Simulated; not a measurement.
# C5H12S (SMILES CCCSCC): BHLYP/6-31G(d) (spherical functions)

What is the electronic atomisation energy of C5H12S at BHLYP/6-31G* (spherical functions)? 

The calculation is run with an electronic-structure code.

40 further runs of the same task are left out: 40 set aside as unsound or not needed. Runs told in other sessions of the task aren't counted.

## (1) The molecule

C5H12S has 18 atoms, charge 0, and is taken as a singlet. As SMILES, `CCCSCC`. Geometry: relaxed at PBE0-D4/def2-TZVP. This is one conformer, not always the lowest.

Some bond lengths: C1–C2 1.520 Å, C2–C3 1.518 Å, C3–S4 1.804 Å, S4–C5 1.807 Å, C5–C6 1.515 Å, C1–H7 1.094 Å, C1–H8 1.094 Å, C1–H9 1.092 Å, C2–H10 1.094 Å, C2–H11 1.095 Å, C3–H12 1.094 Å, C3–H13 1.094 Å, C5–H14 1.093 Å, C5–H15 1.093 Å, C6–H16 1.092 Å, C6–H17 1.094 Å. Some angles: C1–C2–C3 112.0°, C2–C3–S4 115.3°, C3–S4–C5 102.3°, S4–C5–C6 114.8°, C1–C2–H10 110.4°, C1–C2–H11 109.4°, C3–C2–H10 108.9°, C3–C2–H11 109.6°, C2–C1–H7 111.2°, C2–C1–H8 111.3°.

## (2) The energy at BHLYP/6-31G(d) (spherical functions)

The input, run.yaml:

```yaml
crystal:
  periodic: [false, false, false]
  atoms:
    - {symbol: C, position_ang: [-1.575510, 2.116410, 0.233450]}
    - {symbol: C, position_ang: [-0.687390, 1.004330, 0.767600]}
    - {symbol: C, position_ang: [0.649770, 0.951970, 0.051550]}
    - {symbol: S, position_ang: [1.814130, -0.273770, 0.681490]}
    - {symbol: C, position_ang: [0.959770, -1.827620, 0.335860]}
    - {symbol: C, position_ang: [0.707040, -2.101940, -1.132620]}
    - {symbol: H, position_ang: [-1.102920, 3.094320, 0.360370]}
    - {symbol: H, position_ang: [-1.778450, 1.984340, -0.833020]}
    - {symbol: H, position_ang: [-2.535900, 2.141530, 0.752960]}
    - {symbol: H, position_ang: [-0.510770, 1.138030, 1.838860]}
    - {symbol: H, position_ang: [-1.201400, 0.044240, 0.657520]}
    - {symbol: H, position_ang: [0.510000, 0.809470, -1.024130]}
    - {symbol: H, position_ang: [1.179120, 1.902090, 0.171290]}
    - {symbol: H, position_ang: [0.031810, -1.870450, 0.911410]}
    - {symbol: H, position_ang: [1.624410, -2.585230, 0.758970]}
    - {symbol: H, position_ang: [0.021950, -1.369990, -1.565910]}
    - {symbol: H, position_ang: [0.255780, -3.089450, -1.264940]}
    - {symbol: H, position_ang: [1.638550, -2.068290, -1.700710]}
basis:
  gaussian:
    orbitals: 6-31G_st_-spherical.json
hamiltonian:
  xc: {name: BHLYP}
accuracy: high
output: {orbitals: {seedname: orbitals}}
```

The basis set 6-31G* is read from a file made from the Basis Set Exchange's data (not shown).

Run with:

```bash
$ dft run run.yaml --threads 1 --pin off --max-ram 3480MiB --events-out events.jsonl --progress --plain --runs-dir runs
```

Standard output:

```text
Warning: RAYON_NUM_THREADS=1 ignored (pool sized by the plan → 1); use --threads N
Functional definition: BHLYP
  name "BHLYP"
  parameter a = 0.5
  exchange = (1 - a)*b88_x + a*exact_x
  correlation = lyp_c
2901 factors; integrals over basis functions are off by at most 1.5e-8 eV
mean field evaluation 1: about -16206.5992 eV, gradient 4.4e1 eV
mean field evaluation 2: about -16208.1220 eV, gradient 3.7e1 eV
mean field evaluation 4: about -16211.4149 eV, gradient 1.2e0 eV
mean field evaluation 8: about -16212.3760 eV, gradient 2.3e-1 eV
mean field evaluation 16: about -16212.3764 eV, gradient 5.1e-5 eV
mean field -16212.37641205 eV, -595.7938439996 hartree, gradient 6.0e-8 eV, S^2 0.000000; 0 other end points of the search recorded, 0 dependent functions left out
reference -16212.37644123 eV, -595.7938450716 hartree; 29, 29 occupied and 83, 83 virtual orbitals, 2901 factors
Total energy: -16212.37644123 eV, -595.7938450716 hartree
```

Wall time 25 s (1 thread of Arm Neoverse V1, shared host); peak memory 0.51 GiB.

## (3) The C atom, same level

The input, run.yaml:

```yaml
crystal:
  periodic: [false, false, false]
  atoms:
    - symbol: C
      position_ang: [0.000000, 0.000000, 0.000000]
basis:
  gaussian:
    orbitals: 6-31G_st_-spherical.json
magnetization:
  spin_polarized: true
  initial_magnetization: 2
hamiltonian:
  xc: {name: BHLYP}
accuracy: high
```

The basis set 6-31G* is read from a file made from the Basis Set Exchange's data (not shown).

Run the same way, it converges to -37.83454 Eh (log not shown).

## (4) The H atom

The input, input.yaml:

```yaml
crystal:
  periodic: [false, false, false]
  atoms:
    - {symbol: H, position_ang: [0.000000, 0.000000, 0.000000]}
basis:
  gaussian:
    orbitals: "6-31G*"
total_charge: 0
magnetization:
  spin_polarized: true
  initial_magnetization: 1
hamiltonian:
  xc: {name: BHLYP}
accuracy: high
```

Run the same way, it converges to -0.49683 Eh (log not shown).

## (5) The S atom at the same level

The input, in.yaml:

```yaml
crystal:
  periodic: [false, false, false]
  atoms:
    - {symbol: S, position_ang: [0.000000, 0.000000, 0.000000]}
basis:
  gaussian:
    orbitals: 6-31G_st_-spherical.json
magnetization:
  spin_polarized: true
  initial_magnetization: 2
hamiltonian:
  xc: {name: BHLYP}
accuracy: high
```

The basis set 6-31G* is read from a file made from the Basis Set Exchange's data (not shown).

Run the same way, it converges to -398.09303 Eh (log not shown).

## (6) Summary of results

At BHLYP/6-31G* (spherical functions):

| quantity | value |
| --- | --- |
| molecule: total energy | -595.79385 Eh |
| molecule: HOMO energy | -7.18 eV |
| molecule: LUMO energy | 2.83 eV |
| molecule: HOMO–LUMO gap | 10.02 eV |
| C atom: total energy | -37.83454 Eh |
| C atom: ⟨S²⟩ | 2.003 |
| H atom: total energy | -0.49683 Eh |
| H atom: ⟨S²⟩ | 0.750 |
| S atom: total energy | -398.09303 Eh |
| S atom: ⟨S²⟩ | 2.003 |
| electronic atomisation energy | 69.827 eV |

In words: Taking the molecule apart into free atoms costs 69.83 eV (1610 kcal/mol), before zero-point energy and without spin-orbit coupling.
